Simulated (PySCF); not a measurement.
# NiN3H6: ligand-field states, spin distribution

Wanted: ligand-field states, spin distribution for NiN3H6.

Computed with PySCF 2.14.0 and routines of our own; the level stands in each step. Atoms count from 0.

## 1. The system as given

10 atoms, charge 0, states of the metal's open shell are computed; geometry from: model start, shaken.

## 2. Optimising the geometry at PBE0-D3(BJ)/def2-TZVP

The job: settings as JSON, then the geometry in Å.

```
{"job": {"xc": "PBE0", "basis": "def2-TZVP", "d3": "d3bj", "grid": 1, "maxiter": 45, "kind": "geom"}, "charge": 0, "metal": "Ni", "open_shell": "d7"}
Ni     0.000020     0.004480    -0.004110
N      1.766640    -0.006820    -0.014870
H      2.380900     0.840100    -0.007380
H      2.370690    -0.812650     0.005350
N     -0.888420     1.527570    -0.000440
H     -1.889710     1.630980    -0.006860
H     -0.508380     2.451800    -0.027630
N     -0.893530    -1.560540     0.004070
H     -0.477510    -2.473940    -0.037750
H     -1.908220    -1.651870     0.001700
```

The run is started by

```console
OMP_NUM_THREADS=1 python lf_run.py task.json out
```

The driver reads the jobs from task.json and runs them one after another.

Standard output:

```text
step   0  E = -1675.78941685  max force = 0.052324
step   1  E = -1675.80093860  max force = 0.025684
step   2  E = -1675.80870880  max force = 0.011977
step   3  E = -1675.81120340  max force = 0.003835
step   4  E = -1675.81140747  max force = 0.001959
step   5  E = -1675.81147163  max force = 0.000678
step   6  E = -1675.81148025  max force = 0.000246
optimisation converged
```

Wall time 4.4 min (1 thread of Arm Neoverse V1, shared host); peak memory 0.71 GiB.

Relaxation path:

```
step  energy from step 0 (eV)  largest force component (eV/Å)
   0                   0.0000                          2.6906
   1                  -0.3135                          1.3207
   2                  -0.5250                          0.6159
   3                  -0.5928                          0.1972
   4                  -0.5984                          0.1007
   5                  -0.6001                          0.0349
   6                  -0.6004                          0.0126
```

Close pairs (by a distance rule), those that changed most:

```csv
bond,before (Å),after (Å),change (Å)
Ni0–N4,1.763,1.817,+0.054
Ni0–N1,1.767,1.817,+0.050
Ni0–N7,1.802,1.848,+0.046
N1–H2,1.046,1.011,-0.035
N4–H6,1.000,1.011,+0.011
N7–H8,1.005,1.014,+0.009
N7–H9,1.019,1.014,-0.005
N4–H5,1.007,1.010,+0.003
```

The end geometry:

| atom | x (Å) | y (Å) | z (Å) |
| --- | --- | --- | --- |
| Ni0 | 0.1935 | 0.3369 | -0.0088 |
| N1 | 1.9203 | -0.2286 | -0.0101 |
| H2 | 2.7319 | 0.3748 | -0.0137 |
| H3 | 2.2375 | -1.1873 | 0.0121 |
| N4 | -1.1570 | 1.5529 | -0.0057 |
| H5 | -2.1456 | 1.3465 | -0.0109 |
| H6 | -1.0398 | 2.5572 | -0.0167 |
| N7 | -0.7336 | -1.2617 | -0.0085 |
| H8 | -0.3121 | -2.1833 | -0.0352 |
| H9 | -1.7426 | -1.3583 | 0.0097 |

```
                         at the end point                value
rotational constants (GHz, main isotopes)  7.871, 4.497, 2.862
                        dipole moment (D)                 0.80
                                     ⟨S²⟩                3.776
```

## 3. Ligand-field states: state-averaged CASSCF

The job: settings as JSON, then the geometry in Å.

```
{"job": {"kind": "lf", "basis": {"metal": "x2c-TZVPall", "ligand": "x2c-SVPall"}, "nevpt": true}, "charge": 0, "metal": "Ni", "open_shell": "d7"}
Ni     0.000000     0.000000     0.000000
N      1.777881    -0.375804    -0.000000
H      2.178789    -1.304093    -0.000000
H      2.531406     0.296606     0.000000
N     -1.777881    -0.375804    -0.000000
H     -2.531406     0.296606     0.000000
H     -2.178789    -1.304093    -0.000000
N      0.000000     1.847991     0.000000
H      0.825654     2.435761     0.000000
H     -0.825654     2.435761     0.000000
```

Level: state-averaged CASSCF of the metal d shell, SC-NEVPT2 on the averaged canonical orbitals, state-interaction spin-orbit coupling.

Standard output:

```text
basis functions 120, electrons 55, active (7e, 5o)
stage 1: DIIS on the effective Fock matrix, level shift 0.30
cycle   1  E = -1678.5864818032  dE = -1.679e+03  max|g| = 3.590e+00
cycle   2  E = -1682.8650637728  dE = -4.279e+00  max|g| = 2.322e+00
cycle   3  E = -1684.1417218688  dE = -1.277e+00  max|g| = 2.350e+00
cycle   4  E = -1685.4260082910  dE = -1.284e+00  max|g| = 2.411e-01
cycle   5  E = -1685.6019434433  dE = -1.759e-01  max|g| = 2.741e-01
cycle   6  E = -1685.6306589180  dE = -2.872e-02  max|g| = 1.170e-01
cycle   7  E = -1685.5984925641  dE =  3.217e-02  max|g| = 1.464e-01
cycle   8  E = -1685.5763585936  dE =  2.213e-02  max|g| = 1.690e-01
cycle   9  E = -1685.5460492987  dE =  3.031e-02  max|g| = 1.784e-01
cycle  10  E = -1685.5223709243  dE =  2.368e-02  max|g| = 2.264e-01
cycle  11  E = -1685.5558140125  dE = -3.344e-02  max|g| = 1.621e-01
cycle  12  E = -1685.5978250927  dE = -4.201e-02  max|g| = 1.176e-01
cycle  13  E = -1685.6276054259  dE = -2.978e-02  max|g| = 8.770e-02
cycle  14  E = -1685.6326161609  dE = -5.011e-03  max|g| = 1.714e-01
cycle  15  E = -1685.6275962993  dE =  5.020e-03  max|g| = 1.778e-01
stage 2: quasi-Newton rotations from the point of smallest gradient
cycle  17  E = -1685.6505106591  dE = -2.291e-02  max|g| = 5.957e-02
cycle  18  E = -1685.6643559387  dE = -1.385e-02  max|g| = 4.414e-02
cycle  19  E = -1685.6678952922  dE = -3.539e-03  max|g| = 1.095e-02
cycle  20  E = -1685.6684974357  dE = -6.021e-04  max|g| = 6.663e-03
cycle  21  E = -1685.6685475886  dE = -5.015e-05  max|g| = 1.719e-03
cycle  22  E = -1685.6685533714  dE = -5.783e-06  max|g| = 7.770e-04
cycle  23  E = -1685.6685540392  dE = -6.678e-07  max|g| = 2.728e-04
cycle  24  E = -1685.6685541215  dE = -8.235e-08  max|g| = 1.104e-04
cycle  25  E = -1685.6685541358  dE = -1.424e-08  max|g| = 5.576e-05
cycle  26  E = -1685.6685541373  dE = -1.587e-09  max|g| = 1.535e-05
cycle  27  E = -1685.6685541375  dE = -1.864e-10  max|g| = 7.651e-06
converged average energy = -1685.6685541375

 mult deg   label        CASSCF/cm-1   NEVPT2/cm-1
   4   1   4B2                 0.0           0.0
   2   1   2A2             11462.2       10667.8
   4   1   4A2               758.2       12394.7
   4   1   4B1              1886.7       12914.3
   2   1   2B1             13211.4       13533.1
   2   1   2B2             15742.0       17313.4
   2   1   2A1             18485.4       17457.5
   4   1   4A1              9397.7       19303.8
   2   1   2B2             18888.0       21194.6
   4   1   4A2              8371.6       22373.7
   2   1   2A1             11964.0       22591.9
   4   1   4B1              9348.3       23411.3
   4   1   4B2              3780.8       23426.8
   2   1   2B1             19967.6       27892.2
   2   1   2A2             20206.0       29223.0
   2   1   2B1             22160.1       30172.6
   2   1   2A2             20601.3       30683.3
   2   1   2A1             27386.3       31548.3
   4   1   4B1             19688.6       32692.0
   2   1   2B2             27459.8       32883.7
   2   1   2B1             26636.5       34417.4
   2   1   2A2             27177.4       35020.8
   2   1   2A2             30061.9       35761.7
   2   1   2B1             30101.1       35774.1
   2   1   2A1             28681.8       36127.4
   4   1   4B2             27604.0       36384.0
   2   1   2B2             23416.5       37013.6
   2   1   2A1             24913.6       37019.9
   4   1   4A2             24593.4       37880.2
   2   1   2B2             32130.7       40643.4
   2   1   2B2             29561.0       43580.0
   2   1   2A1             32740.1       44967.4
   2   1   2B1             43161.2       46982.6
   2   1   2A2             33942.8       47422.5
   2   1   2B1             33241.9       48714.6
   2   1   2B2             37669.1       49604.1
   2   1   2B1             35419.5       49866.5
   2   1   2A2             45181.5       50675.5
   2   1   2A2             37011.1       51346.1
   2   1   2A1             48103.3       55351.9
   2   1   2B2             47737.1       55428.6
   2   1   2B2             45362.2       56336.4
   2   1   2A1             38902.5       58146.2
   2   1   2A2             49185.4       58689.5
   2   1   2B1             49095.2       58906.4
   2   1   2A1             64687.9       66652.1
   2   1   2B2             65552.5       67839.6
   2   1   2A1             73374.9       71872.8
   2   1   2A2             73294.9       78642.6
   2   1   2B1             77051.5       82343.7

spin-orbit levels / cm-1
      0.00  x2  4B2 0.99
     19.40  x2  4B2 1.00
  10539.75  x2  2A2 0.93 4B1 0.05
  12325.63  x2  4A2 0.90 2B1 0.07
  12361.62  x2  4A2 0.97
  12884.74  x2  4B1 0.96
  13049.40  x2  4B1 0.93 2A2 0.05
  13647.44  x2  2B1 0.89 4A2 0.08
  17275.10  x2  2B2 0.82 2A1 0.10 4A1 0.05
  17631.37  x2  2A1 0.87 2B2 0.10
  19312.39  x2  4A1 0.97
  19392.57  x2  4A1 0.91 2B2 0.06
  20928.64  x2  2B2 0.79 4A2 0.13 4B1 0.06
  21940.27  x2  4A2 0.40 2A1 0.32 4B2 0.17
  22616.74  x2  4A2 0.78 2B2 0.09 2A1 0.05
  22776.58  x2  4A2 0.48 2A1 0.40 4B2 0.05
  23383.36  x2  4B2 0.58 4B1 0.36 2A1 0.03
  23674.26  x2  4B1 0.61 4B2 0.30 4A2 0.05
  23750.63  x2  4B1 0.81 4B2 0.08 4A2 0.08
  23930.75  x2  4B2 0.75 2A1 0.17 4B1 0.04
  27973.48  x2  2B1 0.97
  29299.16  x2  2A2 0.95
  30243.74  x2  2B1 0.97
  30727.85  x2  2A2 0.97
  31574.90  x2  2A1 0.95
  32413.18  x2  4B1 0.59 2B2 0.37
  32728.27  x2  4B1 0.94
  33193.66  x2  2B2 0.57 4B1 0.37
  34445.81  x2  2B1 0.90 2A2 0.04
  35032.63  x2  2A2 0.74 2B1 0.13 2B1 0.05
```

Run time: 7.4 s. Hardware: 1 thread of Arm Neoverse V1, shared host; peak memory 0.36 GiB.

Warnings kept with the result: strongly covalent, metal-shell active space is small for this complex.

Key values:

```csv
quantity,value
spin-orbit constant ζ,628 cm⁻¹
```

Powder susceptibility:

```
T (K)  χT (cm³ K/mol)  μ(eff)
    2           1.403    3.35
    5           1.574    3.55
   10           1.795    3.79
   20           1.972    3.97
   30           2.024    4.02
   50           2.053    4.05
   75           2.064    4.06
  100           2.069    4.07
  150           2.075    4.07
  200           2.080    4.08
  250           2.086    4.08
  300           2.091    4.09
```

The fields below are evaluated on a grid from the run's orbitals.

The spin density lies nearest to Ni0 83 %.

## 4. Spin distribution: unrestricted DFT, spin states

The job, as its differences from that of step 3:

```diff
@@ -1,2 +1,2 @@
-{"job": {"kind": "lf", "basis": {"metal": "x2c-TZVPall", "ligand": "x2c-SVPall"}, "nevpt": true}, "charge": 0, "metal": "Ni", "open_shell": "d7"}
+{"job": {"kind": "spin", "xc": "BP86"}, "charge": 0, "metal": "Ni", "open_shell": "d7"}
 Ni     0.000000     0.000000     0.000000
```

With the program's defaults for keys left out, this is: unrestricted DFT energies of the spin multiplicities at one geometry, beside CASSCF and NEVPT2 of the metal shell.

Standard output:

```text
multiplicity 4
final grid: 78248 points
cycle   1  E = -1688.1774242697  dE =  3.955e-01  |g| = 1.432e+00  |ddm| = 1.040e+00
cycle   2  E = -1660.4924599021  dE =  2.768e+01  |g| = 6.129e+00  |ddm| = 1.064e+01
cycle   3  E = -1688.0094940015  dE = -2.752e+01  |g| = 1.708e+00  |ddm| = 1.064e+01
cycle   4  E = -1687.8554499919  dE =  1.540e-01  |g| = 1.724e+00  |ddm| = 6.896e-01
cycle   5  E = -1688.0806637833  dE = -2.252e-01  |g| = 1.172e+00  |ddm| = 1.296e+00
cycle   6  E = -1688.7021486363  dE = -6.215e-01  |g| = 2.331e-01  |ddm| = 1.011e+00
cycle   7  E = -1688.7192952665  dE = -1.715e-02  |g| = 1.732e-01  |ddm| = 2.197e-01
cycle   8  E = -1688.7236204181  dE = -4.325e-03  |g| = 1.045e-01  |ddm| = 7.664e-02
cycle   9  E = -1688.7263792010  dE = -2.759e-03  |g| = 2.708e-02  |ddm| = 4.152e-02
cycle  10  E = -1688.7265591483  dE = -1.799e-04  |g| = 4.682e-03  |ddm| = 1.714e-02
cycle  11  E = -1688.7265646331  dE = -5.485e-06  |g| = 1.780e-03  |ddm| = 2.795e-03
cycle  12  E = -1688.7265650232  dE = -3.900e-07  |g| = 1.270e-03  |ddm| = 7.219e-04
cycle  13  E = -1688.7265656061  dE = -5.830e-07  |g| = 4.391e-05  |ddm| = 6.509e-04
converged SCF energy = -1688.7265656061
multiplicity 2
final grid: 78248 points
cycle   1  E = -1687.5140320761  dE =  1.001e+00  |g| = 1.861e+00  |ddm| = 1.549e+00
cycle   2  E = -1657.2472139506  dE =  3.027e+01  |g| = 6.672e+00  |ddm| = 9.745e+00
cycle   3  E = -1687.2593968594  dE = -3.001e+01  |g| = 2.009e+00  |ddm| = 9.697e+00
cycle   4  E = -1687.8637427153  dE = -6.043e-01  |g| = 1.257e+00  |ddm| = 1.770e+00
cycle   5  E = -1687.7559005353  dE =  1.078e-01  |g| = 1.430e+00  |ddm| = 1.818e+00
cycle   6  E = -1688.4238146774  dE = -6.679e-01  |g| = 8.283e-01  |ddm| = 1.345e+00
cycle   7  E = -1688.5257407345  dE = -1.019e-01  |g| = 5.964e-01  |ddm| = 1.475e+00
cycle   8  E = -1688.6377865040  dE = -1.120e-01  |g| = 2.746e-01  |ddm| = 1.452e+00
cycle   9  E = -1688.4091878746  dE =  2.286e-01  |g| = 6.784e-01  |ddm| = 1.376e+00
cycle  10  E = -1688.4153602549  dE = -6.172e-03  |g| = 6.813e-01  |ddm| = 3.178e-02
cycle  11  E = -1688.3349781614  dE =  8.038e-02  |g| = 8.429e-01  |ddm| = 7.892e-02
cycle  12  E = -1688.3602330286  dE = -2.525e-02  |g| = 8.070e-01  |ddm| = 2.406e-02
cycle  13  E = -1688.3165767536  dE =  4.366e-02  |g| = 8.911e-01  |ddm| = 5.770e-02
cycle  14  E = -1688.4013868136  dE = -8.481e-02  |g| = 7.392e-01  |ddm| = 7.973e-02
cycle  15  E = -1688.3983854363  dE =  3.001e-03  |g| = 7.807e-01  |ddm| = 6.068e-02
cycle  16  E = -1688.6500441295  dE = -2.517e-01  |g| = 4.359e-01  |ddm| = 9.683e-01
cycle  17  E = -1688.5843821069  dE =  6.566e-02  |g| = 4.188e-01  |ddm| = 9.838e-01
cycle  18  E = -1688.6577203222  dE = -7.334e-02  |g| = 2.497e-01  |ddm| = 5.508e-01
cycle  19  E = -1688.6145972347  dE =  4.312e-02  |g| = 3.889e-01  |ddm| = 1.034e+00
cycle  20  E = -1688.6896846597  dE = -7.509e-02  |g| = 1.812e-01  |ddm| = 5.598e-01
cycle  21  E = -1688.6966906943  dE = -7.006e-03  |g| = 1.687e-01  |ddm| = 1.446e-01
cycle  22  E = -1688.7074301252  dE = -1.074e-02  |g| = 5.889e-02  |ddm| = 1.018e-01
cycle  23  E = -1688.7080733910  dE = -6.433e-04  |g| = 4.970e-02  |ddm| = 3.299e-02
cycle  24  E = -1688.7095198762  dE = -1.446e-03  |g| = 3.198e-02  |ddm| = 9.990e-02
cycle  25  E = -1688.7097119732  dE = -1.921e-04  |g| = 2.061e-02  |ddm| = 4.830e-02
cycle  26  E = -1688.7097247078  dE = -1.273e-05  |g| = 2.038e-02  |ddm| = 3.745e-02
cycle  27  E = -1688.7097603913  dE = -3.568e-05  |g| = 2.026e-02  |ddm| = 1.682e-02
cycle  28  E = -1688.7099037221  dE = -1.433e-04  |g| = 1.665e-02  |ddm| = 1.814e-02
cycle  29  E = -1688.7100144808  dE = -1.108e-04  |g| = 1.193e-02  |ddm| = 2.563e-02
cycle  30  E = -1688.7101484991  dE = -1.340e-04  |g| = 5.973e-03  |ddm| = 8.351e-02
cycle  31  E = -1688.7101646037  dE = -1.610e-05  |g| = 2.397e-03  |ddm| = 1.518e-02
cycle  32  E = -1688.7101678733  dE = -3.270e-06  |g| = 6.568e-04  |ddm| = 2.773e-03
cycle  33  E = -1688.7101682441  dE = -3.708e-07  |g| = 1.664e-04  |ddm| = 2.515e-03
converged SCF energy = -1688.7101682441
```

Run time: 39 s. Hardware: 1 thread of Arm Neoverse V1, shared host; peak memory 0.41 GiB.

Warnings kept with the result: spin contamination in a lower multiplicity.

## 5. Spin distribution: unrestricted DFT, spin states

The job, as its differences from that of step 4:

```diff
@@ -1,2 +1,2 @@
-{"job": {"kind": "spin", "xc": "BP86"}, "charge": 0, "metal": "Ni", "open_shell": "d7"}
+{"job": {"kind": "spin", "xc": "TPSSh"}, "charge": 0, "metal": "Ni", "open_shell": "d7"}
 Ni     0.000000     0.000000     0.000000
```

Method: unrestricted DFT energies of the spin multiplicities at one geometry, beside CASSCF and NEVPT2 of the metal shell.

Standard output:

```text
multiplicity 4
final grid: 78248 points
cycle   1  E = -1688.2773972567  dE =  6.135e-02  |g| = 8.182e-01  |ddm| = 7.340e-01
cycle   2  E = -1669.5879672759  dE =  1.869e+01  |g| = 6.489e+00  |ddm| = 8.879e+00
cycle   3  E = -1688.4294546558  dE = -1.884e+01  |g| = 2.465e-01  |ddm| = 8.814e+00
cycle   4  E = -1688.4278573103  dE =  1.597e-03  |g| = 2.316e-01  |ddm| = 3.468e-01
cycle   5  E = -1688.4448915354  dE = -1.703e-02  |g| = 1.382e-01  |ddm| = 2.061e-01
cycle   6  E = -1688.4497789063  dE = -4.887e-03  |g| = 6.151e-02  |ddm| = 6.553e-02
cycle   7  E = -1688.4507641828  dE = -9.853e-04  |g| = 2.674e-02  |ddm| = 4.162e-02
cycle   8  E = -1688.4509136168  dE = -1.494e-04  |g| = 1.673e-02  |ddm| = 1.339e-02
cycle   9  E = -1688.4509914862  dE = -7.787e-05  |g| = 2.581e-03  |ddm| = 9.704e-03
cycle  10  E = -1688.4509989302  dE = -7.444e-06  |g| = 9.555e-04  |ddm| = 5.818e-03
cycle  11  E = -1688.4510009304  dE = -2.000e-06  |g| = 3.679e-04  |ddm| = 3.715e-03
cycle  12  E = -1688.4510012655  dE = -3.351e-07  |g| = 2.027e-04  |ddm| = 1.831e-03
converged SCF energy = -1688.4510012655
multiplicity 2
final grid: 78248 points
cycle   1  E = -1687.4317669781  dE =  8.430e-01  |g| = 1.640e+00  |ddm| = 1.468e+00
cycle   2  E = -1658.4786242315  dE =  2.895e+01  |g| = 6.389e+00  |ddm| = 1.066e+01
cycle   3  E = -1686.7580508782  dE = -2.828e+01  |g| = 2.190e+00  |ddm| = 1.064e+01
cycle   4  E = -1687.4037730033  dE = -6.457e-01  |g| = 1.730e+00  |ddm| = 3.671e-01
cycle   5  E = -1688.2185492155  dE = -8.148e-01  |g| = 9.690e-01  |ddm| = 1.209e+00
cycle   6  E = -1688.0532703283  dE =  1.653e-01  |g| = 1.208e+00  |ddm| = 3.195e-01
cycle   7  E = -1687.9852973193  dE =  6.797e-02  |g| = 1.275e+00  |ddm| = 1.573e-01
cycle   8  E = -1688.0359686510  dE = -5.067e-02  |g| = 1.198e+00  |ddm| = 1.579e-01
cycle   9  E = -1688.0529999252  dE = -1.703e-02  |g| = 1.175e+00  |ddm| = 4.379e-02
cycle  10  E = -1688.1531197829  dE = -1.001e-01  |g| = 1.008e+00  |ddm| = 2.150e-01
cycle  11  E = -1688.2081007035  dE = -5.498e-02  |g| = 9.408e-01  |ddm| = 7.585e-01
cycle  12  E = -1688.4133958232  dE = -2.053e-01  |g| = 1.967e-01  |ddm| = 4.834e-01
cycle  13  E = -1688.4284030798  dE = -1.501e-02  |g| = 2.629e-02  |ddm| = 1.318e-01
cycle  14  E = -1688.4297071654  dE = -1.304e-03  |g| = 1.500e-02  |ddm| = 7.930e-02
cycle  15  E = -1688.4298199427  dE = -1.128e-04  |g| = 1.648e-02  |ddm| = 2.573e-02
cycle  16  E = -1688.4299036546  dE = -8.371e-05  |g| = 3.585e-03  |ddm| = 1.267e-02
cycle  17  E = -1688.4299079492  dE = -4.295e-06  |g| = 1.346e-03  |ddm| = 4.453e-03
cycle  18  E = -1688.4299083974  dE = -4.482e-07  |g| = 1.124e-03  |ddm| = 1.634e-03
cycle  19  E = -1688.4299088617  dE = -4.643e-07  |g| = 6.020e-04  |ddm| = 9.475e-04
converged SCF energy = -1688.4299088617
```

Run time: 34 s. Hardware: 1 thread of Arm Neoverse V1, shared host; peak memory 0.52 GiB.

Warnings kept with the result: spin contamination in a lower multiplicity.

## 6. Spin distribution: unrestricted DFT, spin states

The job, as its differences from that of step 5:

```diff
@@ -1,2 +1,2 @@
-{"job": {"kind": "spin", "xc": "TPSSh"}, "charge": 0, "metal": "Ni", "open_shell": "d7"}
+{"job": {"kind": "spin", "xc": "B3LYP"}, "charge": 0, "metal": "Ni", "open_shell": "d7"}
 Ni     0.000000     0.000000     0.000000
```

With the program's defaults for keys left out, this is: unrestricted DFT energies of the spin multiplicities at one geometry, beside CASSCF and NEVPT2 of the metal shell.

Standard output:

```text
multiplicity 4
final grid: 78248 points
cycle   1  E = -1688.3838999580  dE = -1.646e-02  |g| = 5.913e-01  |ddm| = 6.528e-01
cycle   2  E = -1686.4757888745  dE =  1.908e+00  |g| = 2.945e+00  |ddm| = 1.650e+00
cycle   3  E = -1688.4656856790  dE = -1.990e+00  |g| = 1.673e-01  |ddm| = 1.357e+00
cycle   4  E = -1688.4697060195  dE = -4.020e-03  |g| = 1.401e-01  |ddm| = 1.659e-01
cycle   5  E = -1688.4747001477  dE = -4.994e-03  |g| = 8.112e-02  |ddm| = 6.622e-02
cycle   6  E = -1688.4761653205  dE = -1.465e-03  |g| = 3.535e-02  |ddm| = 3.759e-02
cycle   7  E = -1688.4764542219  dE = -2.889e-04  |g| = 1.878e-02  |ddm| = 1.949e-02
cycle   8  E = -1688.4766055746  dE = -1.514e-04  |g| = 3.839e-03  |ddm| = 1.993e-02
cycle   9  E = -1688.4766246358  dE = -1.906e-05  |g| = 2.424e-03  |ddm| = 6.335e-03
cycle  10  E = -1688.4766528500  dE = -2.821e-05  |g| = 2.290e-03  |ddm| = 1.830e-02
cycle  11  E = -1688.4766560441  dE = -3.194e-06  |g| = 4.185e-04  |ddm| = 4.786e-03
cycle  12  E = -1688.4766562718  dE = -2.276e-07  |g| = 3.798e-04  |ddm| = 1.630e-03
converged SCF energy = -1688.4766562718
multiplicity 2
final grid: 78248 points
cycle   1  E = -1688.3672438124  dE = -5.833e-02  |g| = 4.996e-01  |ddm| = 6.647e-01
cycle   2  E = -1687.2164071920  dE =  1.151e+00  |g| = 2.336e+00  |ddm| = 1.221e+00
cycle   3  E = -1688.4242384497  dE = -1.208e+00  |g| = 1.815e-01  |ddm| = 9.202e-01
cycle   4  E = -1688.4334568590  dE = -9.218e-03  |g| = 8.611e-02  |ddm| = 1.678e-01
cycle   5  E = -1688.4366050239  dE = -3.148e-03  |g| = 4.446e-02  |ddm| = 6.819e-02
cycle   6  E = -1688.4371864839  dE = -5.815e-04  |g| = 1.445e-02  |ddm| = 2.726e-02
cycle   7  E = -1688.4373518449  dE = -1.654e-04  |g| = 4.224e-03  |ddm| = 2.361e-02
cycle   8  E = -1688.4374248013  dE = -7.296e-05  |g| = 4.285e-03  |ddm| = 1.377e-02
cycle   9  E = -1688.4374470581  dE = -2.226e-05  |g| = 3.942e-03  |ddm| = 3.973e-03
cycle  10  E = -1688.4371559458  dE =  2.911e-04  |g| = 6.060e-03  |ddm| = 5.803e-02
cycle  11  E = -1688.4368132645  dE =  3.427e-04  |g| = 9.506e-03  |ddm| = 1.080e-01
cycle  12  E = -1688.4369316410  dE = -1.184e-04  |g| = 3.124e-03  |ddm| = 4.401e-02
cycle  13  E = -1688.4367482673  dE =  1.834e-04  |g| = 1.254e-02  |ddm| = 8.305e-02
cycle  14  E = -1688.4367033378  dE =  4.493e-05  |g| = 1.692e-02  |ddm| = 6.697e-03
cycle  15  E = -1688.4368401428  dE = -1.368e-04  |g| = 7.071e-03  |ddm| = 5.285e-02
cycle  16  E = -1688.4368086289  dE =  3.151e-05  |g| = 5.083e-03  |ddm| = 3.123e-02
cycle  17  E = -1688.4368039093  dE =  4.720e-06  |g| = 1.740e-03  |ddm| = 3.028e-02
cycle  18  E = -1688.4368012908  dE =  2.618e-06  |g| = 5.790e-04  |ddm| = 1.490e-02
cycle  19  E = -1688.4368012258  dE =  6.499e-08  |g| = 4.360e-04  |ddm| = 5.023e-03
converged SCF energy = -1688.4368012258
```

Wall time 19 s (1 thread of Arm Neoverse V1, shared host); peak memory 0.52 GiB.

[end of part 1 of 2]
